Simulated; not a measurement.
**BaHS3: one run, from forces to fields**

Aim: for BaHS3, a structure type of another compound, with these elements put in, find gap or metal, charges, bonding, and the stress on the cell. The atoms and the cell stay fixed.

Method: DFT, r2SCAN, no spin polarisation, plane waves, PAW.

## (1) The cell

The structure is hexagonal, space group P6_3/mmc (No. 194). Conventional cell: a = 6.659 Å, b = 6.659 Å, c = 5.694 Å, α = 90.00°, β = 90.00°, γ = 120.00°. Around Ba (site symmetry -6m2) lie 12 S at 3.33 to 3.44 Å. S (site symmetry mm2) is surrounded by 2 H at 2.39 Å and 4 S at 3.33 Å and 4 Ba at 3.33 to 3.44 Å. H (site symmetry -3m) has 6 S at 2.39 Å as nearest neighbours.

The coordinates stand in the input below.

The run starts from a saved solution of this cell (checkpoint.read), perhaps found on another mesh.

## (2) The run

Input file input.yaml:

```yaml
crystal:
  lattice:
    - [6.659442, 0.0, 0.0]
    - [-3.329721, 5.767246, 0.0]
    - [0.0, 0.0, 5.693734]
  atoms:
    - { symbol: Ba, position: [0.6667, 0.3333, 0.25] }
    - { symbol: Ba, position: [0.3334, 0.6667, 0.75] }
    - { symbol: S, position: [0.1667, 0.8333, 0.25] }
    - { symbol: S, position: [0.3334, 0.1667, 0.75] }
    - { symbol: S, position: [0.1667, 0.3334, 0.25] }
    - { symbol: S, position: [0.8333, 0.1667, 0.75] }
    - { symbol: S, position: [0.6666, 0.8333, 0.25] }
    - { symbol: S, position: [0.8333, 0.6666, 0.75] }
    - { symbol: H, position: [0.0, 0.0, 0.5] }
    - { symbol: H, position: [0.0, 0.0, 0.0] }
  symmetry: { tolerance: 0.0003 }
kpoints:
  mp_grid: { grid: [6, 6, 6], shift: [0, 0, 0] }
  band_path:
    path:
      - [0.0, 0.0, 0.0]
      - [0.5, 0.0, 0.0]
      - [0.33333333, 0.33333334, 0.0]
      - [0.0, 0.0, 0.0]
      - [0.0, 0.0, 0.5]
      - [0.5, 0.0, 0.5]
      - [0.33333333, 0.33333334, 0.5]
      - [0.0, 0.0, 0.5]
      - [0.5, 0.0, 0.5]
      - [0.5, 0.0, 0.0]
      - [0.33333333, 0.33333334, 0.5]
    npoints: 7
magnetization:
  spin_polarized: false
scf:
  occupations: { method: fermi_dirac }
  lower_state_search: "off"
  max_iter: 200
hamiltonian:
  pseudopotentials: { kind: paw }
  xc: r2scan
basis:
  ecutwfc: 500
  fft_grid_basis: typed
output:
  forces: true
  stress: true
  eigenvalues: true
  bader: true
  populations: true
  elf: true
  write_potential: true
  volumetric_format: npy
  dos:
    e_range: [-12, 8]
    de: 0.05
    projected: { site_lists: { Ba: [Ba], H: [H], S: [S] } }
checkpoint:
  read: saved_state
```

Started as:

```bash
dft run input.yaml --threads 1 --pin off --max-ram 2560MiB --backend cpu --events-out ev --progress --plain --runs-dir out
```

Standard output:

```text
Warning: the atoms were moved onto the symmetric positions of the space group found under crystal.symmetry.tolerance 3.0e-4 (fractional; no operation is sought that the atoms, as they stand in a round, miss by more than twice it, and no atom is moved by as much as it), and the run uses the moved positions. Before a round's move an operation carried an atom to 5.99e-4 Å from where it should land, the largest such distance. Atom 0 (counting from 0) moved farthest, by 3.84e-4 Å; the longest move in fractions of the cell, of whichever atom, is 0.24 of the tolerance, in 1 round. To run the atoms as typed, lower crystal.symmetry.tolerance until the operations that they miss are no longer found, or set crystal.symmetry.detect: false (a key that needs symmetry detection or time reversal refuses this as the deck is read). The positions used, in the order of the run's atom list: position: [0.6666666666666667, 0.3333333333333333, 0.25]; position: [0.3333333333333333, 0.6666666666666666, 0.75]; position: [0.16670000000000001, 0.8333, 0.25]; position: [0.3334, 0.1667, 0.75]; position: [0.16670000000000001, 0.3334, 0.25]; position: [0.8333, 0.1667, 0.75]; position: [0.6666000000000001, 0.8333, 0.25]; position: [0.8333, 0.6666, 0.75]; position: [5.082197683525802e-21, 0.0, 0.5]; position: [5.082197683525802e-21, 0.0, 0.0]; The lattice was moved too: crystal.lattice keeps the space group found at crystal.symmetry.tolerance 3.0e-4 only nearly: the operation that it misses by the most changes a squared length by the fraction 1.59e-8. The run uses the lattice that is a stretch of the typed one, with no rotation, onto the one that keeps every operation to a double's rounding (on a very oblique basis the stretch itself rounds by more); the deck's lattice vector that moved farthest moved by 3.06e-8 Å. To run the lattice as typed, set crystal.symmetry.tolerance under 1.59e-8, the least fraction by which an operation that the lattice misses changes a squared length (the same key also sets how far an atom may lie from its image, so lowering it can lose operations that the atoms keep only within it), or set crystal.symmetry.detect: false, as for the atoms. crystal.lattice made exact, in Å and degrees: [[6.659442030582793, 0.0, 0.0], [-3.3297210152913963, 5.767245973514525, 0.0], [0.0, 0.0, 5.693734]]. Pasted over the deck's crystal.lattice, beside positions in fractional coordinates, it runs the same cell (given as lengths and angles, that cell in the form's own orientation, a rigid turn of the misfit's size from the one run here, for which a checkpoint.post_process_only pass over this run's state can be refused: where this run relaxes nothing, give such a pass this deck's own crystal.lattice, as typed; behind a relaxation, as crystal.lattice, the state's own cell, identity.cell in its checkpoint.json), and a matrix so pasted ends this notice, except on a very skew basis of the lattice, where the rounding of the pasted numbers themselves can read as a misfit: the cell is then moved again, and that move is told again. The lattice as run is in this notice's lattice.as_run_ang field (Run.prep()["deck_notices"] in Python, the deck_notice line of an events file, deck_notices of dft run --dry-run=json, or deck_notices in record.json in the deck's checkpoint.write directory).
Warning: RAYON_NUM_THREADS=1 ignored (pool sized by the plan → 1); use --threads N
Engine: dft, x86_64-unknown-linux-gnu
Pseudopotentials: kind: paw
Pseudopotential: Ba, paw, valence charge 10, recommended cutoff 500 eV (meta_gga), Ba.paw
Pseudopotential: S, paw, valence charge 6, recommended cutoff 500 eV (meta_gga), S.paw
Pseudopotential: H, paw, valence charge 1, recommended cutoff 500 eV (meta_gga), H.paw
Functional definition: r2SCAN
  parameter k0 = 0.174
  parameter k1 = 0.065
  parameter a1 = 4.9479
  exchange = r2scan_x(k0 = k0, k1 = k1, a1 = a1)
  correlation = r2scan_c
Crystal: 10 atoms, lattice volume = 218.677 Å³
Basis set: ecut = 500 eV, 5541 PW (Γ), exchange–correlation on 200×200×180 points (64 copies of the dense FFT grid, shifted against one another)
Bands: 39, of which v1, the nominal top of the filled ones, is band 29 counted from 1 (28 counted from 0)
Symmetry: 24 space group operations
Space group: P63/mmc (ITA 194), of the structure as read, at distance tolerance 1.8e-3 Å
k-points: 28 of 216
Non-local potential: Ba, projectors of the file, l = 0: 3, l = 1: 2, l = 2: 2, l = 3: 2
Non-local potential: S, projectors of the file, l = 0: 2, l = 1: 2, l = 2: 2
Non-local potential: H, projectors of the file, l = 0: 2, l = 1: 1
PAW form: soft (Blöchl's): semilocal exchange-correlation on the pseudo side does not see the compensation charge
PAW frozen core: Ba, regenerated for the run's functional (the file was generated under x = pbe(κ = 0.804, μ = 0.2195149727645171), c = pbe(β = 0.06672455060314922))
PAW frozen core: S, regenerated for the run's functional (the file was generated under x = pbe(κ = 0.804, μ = 0.2195149727645171), c = pbe(β = 0.06672455060314922))
PAW one-centre angular grid: Ba, 302 points (default); XC on 160 Gauss nodes
PAW one-centre angular grid: S, 302 points (default); XC on 160 Gauss nodes
PAW one-centre angular grid: H, 302 points (default); XC on 160 Gauss nodes
Initial density: read from a saved state, or passed on in memory by an earlier SCF of this step, an earlier step, the calling program or the single point that the run made first
Initial wavefunctions: pseudopotential atomic-orbital guess
Functional: x = r2scan, c = r2scan; τ floored in thin density (d = 2e-4 eV/Å³)
iter 1 solved again at ethr=1.42e-5 eV; its pass at ethr=3.10e-3 eV (dr2=8.24e-3 eV) is discarded
SCF iter   1: F=-17396.086780 eV  HF=-17396.088787 eV  |F-HF|=2.01e-3  |Δ(HF+E_count)|=         —  Δρ=2.10e-3  dr2=7.71e-3  dr2_τ=6.03e-4  ethr=1.42e-5  ⟨swp⟩=2.3  Hψ=7753  notcnv=0
preconditioner: auto → Kerker (q_TF=auto, 2.187 Å⁻¹)  [metal: Δε(μ)=0.048 eV  Ē_g=9.726 eV  σ=0.100 eV  W_gap=0.12  n_scr=44 (ndim 8)  ℏωp=18.5 eV  f_vac=0.000  D(μ)=9.74/eV (n_scr^D=70)]
SCF iter   2: F=-17396.087996 eV  HF=-17396.088655 eV  |F-HF|=6.59e-4  |Δ(HF+E_count)|=   1.32e-4  Δρ=1.05e-3  dr2=2.13e-3  dr2_τ=7.20e-5  ethr=1.33e-5  ⟨swp⟩=1.0  Hψ=1204  notcnv=0
SCF iter   3: F=-17396.088458 eV  HF=-17396.088425 eV  |F-HF|=3.32e-5  |Δ(HF+E_count)|=   2.30e-4  Δρ=1.83e-4  dr2=5.16e-5  dr2_τ=9.64e-7  ethr=3.67e-6  ⟨swp⟩=2.0  Hψ=1969  notcnv=0
SCF iter   4: F=-17396.088415 eV  HF=-17396.088414 eV  |F-HF|=3.98e-7  |Δ(HF+E_count)|=   1.07e-5  Δρ=3.60e-5  dr2=4.19e-6  dr2_τ=7.46e-8  ethr=8.90e-8  ⟨swp⟩=2.2  Hψ=1648  notcnv=0
SCF iter   5: F=-17396.088416 eV  HF=-17396.088416 eV  |F-HF|=1.01e-7  |Δ(HF+E_count)|=   1.67e-6  Δρ=9.91e-6  dr2=2.15e-7  dr2_τ=6.33e-9  ethr=7.23e-9  ⟨swp⟩=2.3  Hψ=1803  notcnv=0
SCF iter   6: F=-17396.088416 eV  HF=-17396.088416 eV  |F-HF|=1.92e-9  |Δ(HF+E_count)|=   1.46e-7  Δρ=1.69e-6  dr2=8.50e-9  dr2_τ=2.26e-10  ethr=1.72e-10  ⟨swp⟩=10.9  Hψ=7758  notcnv=0
SCF 1 converged in 6 iterations: F = -17396.088416 eV  dr2 = 8.50e-9
NSCF: frozen V_eff on 71 k-points
SCF converged after 6 iterations
Free energy (F): -17396.088416 eV
Harris-Foulkes:  -17396.088416 eV  (|F-HF|=1.92e-9)
Internal energy: -17395.768369 eV  (E = F + TS)
E sigma→0 (E₀):  -17395.928392 eV
Entropy (-TS):   -0.320048 eV (-32.005 meV/atom)
Fermi energy:    5.471708 eV
--- Per-component energies (eV) ---
  E_band       = -137.541416
  E_kinetic    = 974.049369
  E_local      = -1074.489468  (includes V_loc(G=0)·N_el)
  E_nonlocal   = 284.117800
  E_hartree    = 302.699061
  E_xc         = -868.521300
  E_vxc        = -868.603443  (∫ρ·V_xc dr)
  E_paw        = -14159.107348  (= ΣΔE_a)
  E_vpaw       = -100.402543  (= ΣTr[D̂ρ^β])
  E_aug_tail   = -0.000452  (compensation charges beyond the density's cutoff)
  E_vtau       = 42.389914  (kinetic-family band-sum trace: ∫τ·v_τ [+ j·A + Jᵃ·Aᵃ] dr)
  E_ewald      = -2853.998263
  E_core_change = -0.517769  (= ΣΔE_core)
  E_smearing   = -0.320048  (= −TS)
  E_closure    = -0.000000  (closes the sum)
  Σ components = -17396.088416   (vs F -17396.088416, Δ=0.00e0)
--- Forces (eV/Å), atoms counted from 1 ---
  atom   1  Ba     0.00000000    -0.00000000     0.00000000
  atom   2  Ba     0.00000000     0.00000000     0.00000000
  atom   3  S     -0.00408971     0.00236119     0.00000000
  atom   4  S     -0.00408971    -0.00236119     0.00000000
  atom   5  S      0.00000000    -0.00472239     0.00000000
  atom   6  S      0.00408971    -0.00236119     0.00000000
  atom   7  S      0.00408971     0.00236119     0.00000000
  atom   8  S      0.00000000     0.00472239     0.00000000
  atom   9  H     -0.00000000     0.00000000     0.00000000
  atom  10  H      0.00000000    -0.00000000     0.00000000
  max |Σ_I F_I| component: 9.54e-18 eV/Å
--- Stress (GPa, compression-positive) ---
       -7.659901       0.000000       0.000000
        0.000000      -7.659901       0.000000
        0.000000       0.000000      -1.319179
  P = ⅓ Tr σ = -5.5463 GPa (-55.463 kbar)
--- Band table (eV; the first three rows and the last of 28) ---
  k-point 0: bands = ["-21.7662", "-21.7423", "-7.7234", "-6.8410", "-6.8410", "-6.8239", "-6.8239", "-6.7147", "-6.5622", "-6.5535", "-6.0416", "-6.0416", "-5.6190", "-5.6190", "0.0073", "0.9412", "2.0866", "3.2948", "3.2948", "3.3243", "3.3243", "3.4209", "3.4209", "4.6874", "4.6874", "4.7669", "5.6360", "5.9189", "6.0960", "6.0960", "6.1191", "6.1191", "6.4500", "7.2598", "10.0595", "10.0595", "10.8102", "10.8102", "11.0696"]
  k-point 1: bands = ["-21.7643", "-21.7436", "-7.7353", "-7.0528", "-6.8076", "-6.8076", "-6.7799", "-6.7799", "-6.4754", "-6.2766", "-6.0712", "-6.0712", "-5.6952", "-5.6952", "0.1087", "0.7624", "2.4631", "3.0015", "3.0015", "3.2323", "3.2323", "3.8038", "3.8038", "4.8315", "4.9489", "4.9489", "5.1565", "5.8250", "6.0893", "6.0893", "6.0966", "6.0966", "6.3520", "7.3617", "10.1651", "10.1651", "10.3333", "10.3333", "11.1306"]
  k-point 2: bands = ["-21.7593", "-21.7473", "-7.7267", "-7.3981", "-6.7233", "-6.7233", "-6.6818", "-6.6818", "-6.2961", "-6.1221", "-6.1221", "-6.0986", "-5.8827", "-5.8827", "0.3427", "0.6078", "2.8509", "2.8509", "2.9707", "2.9707", "3.0540", "4.2801", "4.4450", "4.4450", "5.0152", "5.2382", "5.2382", "5.5842", "6.0577", "6.0577", "6.0743", "6.0743", "6.3656", "7.2851", "9.9786", "9.9786", "10.4217", "10.4217", "11.0090"]
  k-point 27: bands = ["-21.7523", "-21.7523", "-7.5785", "-7.5785", "-7.3310", "-7.3310", "-6.5410", "-6.5410", "-6.0717", "-6.0717", "-5.9640", "-5.9640", "-5.5391", "-5.5391", "1.3076", "1.3076", "2.4489", "2.4489", "2.7484", "2.7484", "3.8157", "3.8157", "4.1730", "4.1730", "4.4885", "4.4885", "4.5365", "4.5365", "5.2805", "5.2805", "5.4127", "5.4127", "7.9016", "7.9016", "11.4496", "11.4496", "11.5354", "11.5354", "11.7240"]
--- Löwdin populations: 10 sites ---
  site symbol       q [e]
     0     Ba      8.3555
     1     Ba      8.3555
     2      S      6.5078
     3      S      6.5078
     4      S      6.5078
     5      S      6.5078
     6      S      6.5078
     7      S      6.5078
     8      H      0.8123
     9      H      0.8123
  spilling = 0.010654 (of n_electrons = 58.000000)
--- Bader charges: 10 sites ---
  site symbol  charge [e]  shift [e]
     0     Ba      1.5098     0.0000
     1     Ba      1.5099     0.0000
     2      S     -0.5823     0.0000
     3      S     -0.5823     0.0000
     4      S     -0.5823     0.0000
     5      S     -0.5823     0.0000
     6      S     -0.5823     0.0000
     7      S     -0.5823     0.0000
     8      H      0.2369     0.0000
     9      H      0.2369     0.0000
  estimated error of the sums over rays = 1.5e-4 e
```

Wall time 75 s (1 thread of Intel Xeon Platinum 8488C (Sapphire Rapids), shared host); peak memory 1.1 GiB.

## (3) Forces and stress

The largest force is 0.005 eV/Å.

Diagonalising the stress gives -7.66, -7.66, -1.32 GPa, so P = -5.55 GPa (positive in compression).

## (4) Bands along the path

bands.tsv at the labelled points (eV, zero at the Fermi level):

```
point  band 30  band 31  band 32  band 33  band 34  band 35
    Γ     0.62     0.65     0.65     0.98     1.79     4.59
    M     0.21     0.35     0.66     0.95     3.18     5.04
    K    -0.14    -0.14     0.38     0.89     3.44     5.46
    Γ     0.62     0.65     0.65     0.98     1.79     4.59
    A     0.58     0.58     0.58     1.34     1.34     4.83
    L    -0.04     0.30     0.30     2.28     2.28     5.61
    H    -0.19    -0.06    -0.06     2.43     2.43     5.98
    A     0.58     0.58     0.58     1.34     1.34     4.83
    L    -0.04     0.30     0.30     2.28     2.28     5.61
    M     0.21     0.35     0.66     0.95     3.18     5.04
    H    -0.19    -0.06    -0.06     2.43     2.43     5.98
```

The same bands between the corners:

```
distance (1/Å)  band 32  band 33
          0.00     0.65     0.98
          0.23     0.69     0.97
          0.47     0.66     0.95
          0.63     0.56     0.94
          0.77     0.38     0.90
          0.95     0.37     0.90
          1.22     0.49     0.97
          1.49     0.65     0.98
          1.72     0.61     0.85
          1.96     0.59     1.10
          2.20     0.53     1.60
          2.43     0.36     2.14
          2.63     0.28     2.29
          2.76     0.04     2.37
          2.90    -0.06     2.43
          3.17     0.27     2.12
          3.44     0.56     1.45
          3.68     0.53     1.60
          3.92     0.36     2.14
          4.15     0.36     2.09
          4.39     0.56     1.38
          4.62     0.66     0.95
          4.90     0.37     1.38
          5.17    -0.01     2.20
```

## (5) Total and projected density of states

Counts of states in windows (eV from the Fermi level; tetrahedra), total and projected:

```csv
from,to,total,H s,S p
-4.5,-4.0,1.84,0.57,1.12
-4.0,-3.5,0.00,0.00,0.00
-3.5,-3.0,1.07,0.02,0.93
-3.0,-2.5,3.49,0.02,3.23
-2.5,-2.0,4.48,0.02,4.26
-2.0,-1.5,4.19,0.03,3.91
-1.5,-1.0,4.00,0.03,3.74
-1.0,-0.5,3.96,0.03,3.75
-0.5,0.0,4.46,0.04,4.28
0.0,0.5,5.40,0.03,5.25
0.5,1.0,1.07,0.07,0.98
1.0,1.5,1.08,0.60,0.37
1.5,2.0,0.68,0.36,0.25
2.0,2.5,0.87,0.45,0.33
2.5,3.0,0.87,0.43,0.34
3.0,3.5,0.39,0.19,0.16
```

## (6) Charges

Gathered by element (positive charge: electrons given up): Löwdin charges also hold the electrons that the projection spills.

| element | atoms | Bader charge (e) | Bader volume (Å³) | Löwdin charge (e) |
| --- | --- | --- | --- | --- |
| Ba | 2 | +1.51 | 25.5 | +1.64 |
| S | 6 | -0.58 | 26.5 | -0.51 |
| H | 2 | +0.24 | 4.4 | +0.19 |

Löwdin charges rest on a small set of atomic orbitals that misses 1.1 % of the electrons, so they need not add up to the cell's charge and can differ from Bader's even in sign.

## (7) Real-space fields

Maps in the plane spanned by a and b at height 0.750 along c (axes of the input's cell), one cell: a runs left to right (20 points from zero), b bottom to top (20 points), 120° apart. Near the nuclei they are pseudo-fields.

Valence density. Ten steps from '0' (0.06 e/Å³) to '9' (1.39 e/Å³), finer at the low end (step k begins (100^(k/10) - 1)/99 of the way up):
```
22345553211235554322
43222233454332222344
64200257887520024666
75202689998620257888
75226899998622579999
75358986898535798689
63379966997336896698
42489989984247998997
21589999851247899874
01478887410246777642
22356653222234554322
43322233444322222344
65200256776420024677
75202578987520257898
75225799997522579999
74247986897424798689
63368966986336896698
42468989974247998986
22468998742247899864
12467776420246777642
```

ELF. Ten even steps from '0' (0.00) to '9' (0.90):
```
11147762000026774111
31112101343101211133
64100038998300014677
87200699999600278888
97106995599601799669
96039910199306994049
92189500598129980089
60399515993069972799
10499999940168988986
00389998300157888751
10136631011124554211
62000002665211211256
96100169987410014789
97202799998520258999
97117998788511588789
84148940288414882049
61168600797227970068
31378648985158984687
11378999961169999873
01368999610169998631
```

Atoms within 0.2 Å of the plane, in fractions of a and b: Ba at (0.33, 0.67), S at (0.33, 0.17), S at (0.83, 0.17), S at (0.83, 0.67).

At the density minimum on some short contacts:

| contact | length (Å) | minimum at (fraction) | density (e/Å³) | ELF |
| --- | --- | --- | --- | --- |
| S3–H9 | 2.392 | 0.65 | 0.162 | 0.31 |
| Ba1–S5 | 3.329 | 0.50 | 0.109 | 0.08 |

```
fraction  S3–H9  Ba1–S5
     0.2      1     1.4
     0.3  0.931   0.777
     0.4  0.535    0.22
     0.5  0.274   0.109
     0.6  0.173   0.199
     0.7  0.175   0.532
     0.8  0.291    1.11
```

(Smooth valence density in e/Å³ at fractions of each contact.)

## (8) Results

| quantity | value |
| --- | --- |
| largest force | 0.005 eV/Å |
| pressure | -5.5 GPa |
| formation energy (elements from separate runs) | -0.02 eV/atom |
| character | metal |
| density of states, mean within 0.25 eV of the Fermi level | 9.7 per eV per cell |
| Bader charges | Ba +1.51, S -0.58, H +0.24 e |

The cell is metallic; within 0.25 eV of the Fermi level the density of states averages 9.7 per eV per cell, mostly S p (97 %). Set against separate runs on the elements (Ba bcc, alpha-S8 (Fddd), H2 molecule), it forms at -0.02 eV per atom, which says nothing yet of rival compounds. At -5.5 GPa the cell is stretched and would shrink, and unequal principal stresses would change its shape. Ba loses most charge (+1.51 e on average) and S gains most (-0.58 e).
